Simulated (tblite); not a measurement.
**CH4GeNO (SMILES [N]=C[O][GeH3]): GFN1-xTB**

What is the energy difference between two shapes of CH4GeNO at GFN1-xTB? The job is set up through a Python script.

The results are computed with tblite 0.8.0.

5 further runs of the same task are left out: 1 that didn't finish, 4 set aside as unsound or not needed.

## (1) The structure to begin with

CH4GeNO has 8 atoms, charge 0, and is taken as a doublet. SMILES: `[N]=C[O][GeH3]`. The shape is built from the SMILES string.

Bond lengths: N1–C2 1.293 Å, C2–O3 1.397 Å, O3–Ge4 1.818 Å, C2–H5 1.081 Å, Ge4–H6 1.550 Å, Ge4–H7 1.550 Å, Ge4–H8 1.550 Å. Angles: N1–C2–O3 121.4°, C2–O3–Ge4 123.0°, N1–C2–H5 119.4°, O3–C2–H5 119.2°, O3–Ge4–H6 109.5°, O3–Ge4–H7 109.5°, O3–Ge4–H8 109.4°, H6–Ge4–H7 109.5°, H6–Ge4–H8 109.5°, H7–Ge4–H8 109.5°.

## (2) The response to a field at GFN1-xTB

Contents of script.py:

```python
"""GFN1-xTB finite-field polarizability"""
import json
import numpy as np
from tblite.interface import Calculator
from tblite.library import ffi
from rdkit import Chem
from rdkit.Chem import AllChem

m = Chem.AddHs(Chem.MolFromSmiles('[N]=C[O][GeH3]'))
AllChem.EmbedMolecule(m, randomSeed=9787)
AllChem.UFFOptimizeMolecule(m, maxIters=200)
symbols = [a.GetSymbol() for a in m.GetAtoms()]
numbers = np.array([a.GetAtomicNum() for a in m.GetAtoms()])
positions = m.GetConformer().GetPositions() / 0.529177210903

def dipole(field):
    tb = Calculator("GFN1-xTB", numbers, positions, charge=0, uhf=1)
    tb.set("verbosity", 0)
    tb.set("accuracy", 0.01)
    tb.add("electric-field", ffi.new("double[3]", list(field)))
    return tb.singlepoint()

F = 0.001  # field step, atomic units
sp = dipole([0.0, 0.0, 0.0])
alpha = np.array([(dipole(F * v).get('dipole') - dipole(-F * v).get('dipole')) / (2 * F) for v in np.eye(3)])
print(f"E = {sp.get('energy'):.8f} Eh")
print("polarizability tensor (bohr^3)")
for row in alpha:
    print("".join(f"{v:12.4f}" for v in row))
w = np.linalg.eigvalsh((alpha + alpha.T) / 2)
print("principal values", np.round(w, 3), " isotropic %.3f" % w.mean())
out = {k: np.asarray(sp.get(k)).tolist() for k in ("energy", "gradient", "charges", "dipole", "orbital-energies", "orbital-occupations")}
out.update(symbols=symbols, positions=(positions * 0.529177210903).tolist(), alpha=alpha.tolist())
json.dump(out, open("results.json", "w"))
```

On the command line:

```sh
$ python script.py
```

The program printed:

```text
E = -13.73319932 Eh
polarizability tensor (bohr^3)
     52.8759      5.1243      0.4463
      5.1239     43.8232      2.2842
      0.4464      2.2841     31.8915
principal values [31.457 41.869 55.265]  isotropic 42.864
```

Wall time 0.18 s (1 thread of Intel Xeon 6975P-C (Granite Rapids), shared host).

## (3) The distorted shape: energy and one-electron properties at GFN1-xTB

Contents of script.py:

```python
"""GFN1-xTB solvation energies"""
import json
import numpy as np
from tblite.interface import Calculator
from tblite.interface import symbols_to_numbers

geometry = """
N      1.223416    -0.801575     1.089634
C      1.104787     0.446953     0.397020
O      0.360291     0.693082    -0.129600
Ge    -1.005614    -0.274175    -0.258802
H      2.349476     0.885368     0.311060
H     -1.548487    -0.155617     0.725472
H     -0.663816    -1.477778    -0.853934
H     -1.867996     0.692009    -1.462186
"""
lines = [l.split() for l in geometry.strip().splitlines()]
symbols = [l[0] for l in lines]
numbers = np.array(symbols_to_numbers(symbols))
positions = np.array([l[1:4] for l in lines], float) / 0.52917721

def energy(solvent=None):
    calculator = Calculator("GFN1-xTB", numbers, positions, charge=0, uhf=1)
    calculator.set("verbosity", 0)
    calculator.set("guess", 2)  # eeqbc
    if solvent:
        calculator.add("alpb-solvation", solvent)
    return calculator.singlepoint()

wfn = energy()
solvents = ["dmso", "ch2cl2", "octanol", "woctanol", "benzaldehyde", "water", "chcl3", "hexadecane"]
runs = [energy(s) for s in solvents]
print(f"gas phase: E = {wfn.get('energy'):.8f} Eh, dipole {np.linalg.norm(wfn.get('dipole')) * 2.541746:.3f} D")
print("solvent          dG(solv)/kcal/mol   dipole/D")
for s, x in zip(solvents, runs):
    print(f"{s:<14} {(x.get('energy') - wfn.get('energy')) * 627.5095:12.4f} {np.linalg.norm(x.get('dipole')) * 2.541746:12.3f}")
out = {k: np.asarray(wfn.get(k)).tolist() for k in ("energy", "gradient", "charges", "dipole", "orbital-energies", "orbital-occupations")}
out.update(symbols=symbols, positions=(positions * 0.529177210903).tolist(), state_energies=[float(x.get("energy")) for x in runs], state_dipoles=[float(np.linalg.norm(x.get("dipole"))) for x in runs])
json.dump(out, open("results.json", "w"))
```

On the command line:

```sh
$ python script.py
```

The program printed:

```text
gas phase: E = -13.32545018 Eh, dipole 3.114 D
solvent          dG(solv)/kcal/mol   dipole/D
dmso                -6.3666        3.372
ch2cl2              -6.6665        3.401
octanol             -5.8633        3.323
woctanol            -4.9674        3.328
benzaldehyde        -4.9989        3.323
water               -3.6820        3.442
chcl3               -6.7441        3.412
hexadecane          -3.8237        3.256
```

Wall time 0.12 s (1 thread of Intel Xeon 6975P-C (Granite Rapids), shared host).

Atomic charges (e):

```
atom  Mulliken
  N1    -0.505
  C2    +0.530
  O3    -0.278
 Ge4    +0.363
  H5    -0.022
  H6    +0.020
  H7    +0.002
  H8    -0.108
```

## (4) Outcome

At GFN1-xTB:

```
                                              quantity         value
                             first shape: total energy  -13.73320 Eh
                            first shape: dipole moment        2.07 D
    first shape: HOMO energy (as the program lists it)     -11.14 eV
    first shape: LUMO energy (as the program lists it)      -7.58 eV
                 first shape: largest force on an atom    3.651 eV/Å
               first shape: mean static polarisability    42.9 bohr³
                         distorted shape: total energy  -13.32545 Eh
                        distorted shape: dipole moment        3.11 D
distorted shape: HOMO energy (as the program lists it)      -9.86 eV
distorted shape: LUMO energy (as the program lists it)      -6.84 eV
             distorted shape: largest force on an atom   59.904 eV/Å
                energy change with the atoms displaced     11.095 eV
```

**Reading.** With the atoms displaced the energy rises by 11.10 eV (256 kcal/mol). The first shape isn't relaxed at this level, so the change isn't measured from a minimum. The largest force (first shape) is 3.65 eV/Å: the shape isn't a stationary point for this species at this level. Mulliken charges (distorted shape) run from -0.51 on N1 to +0.53 on C2.
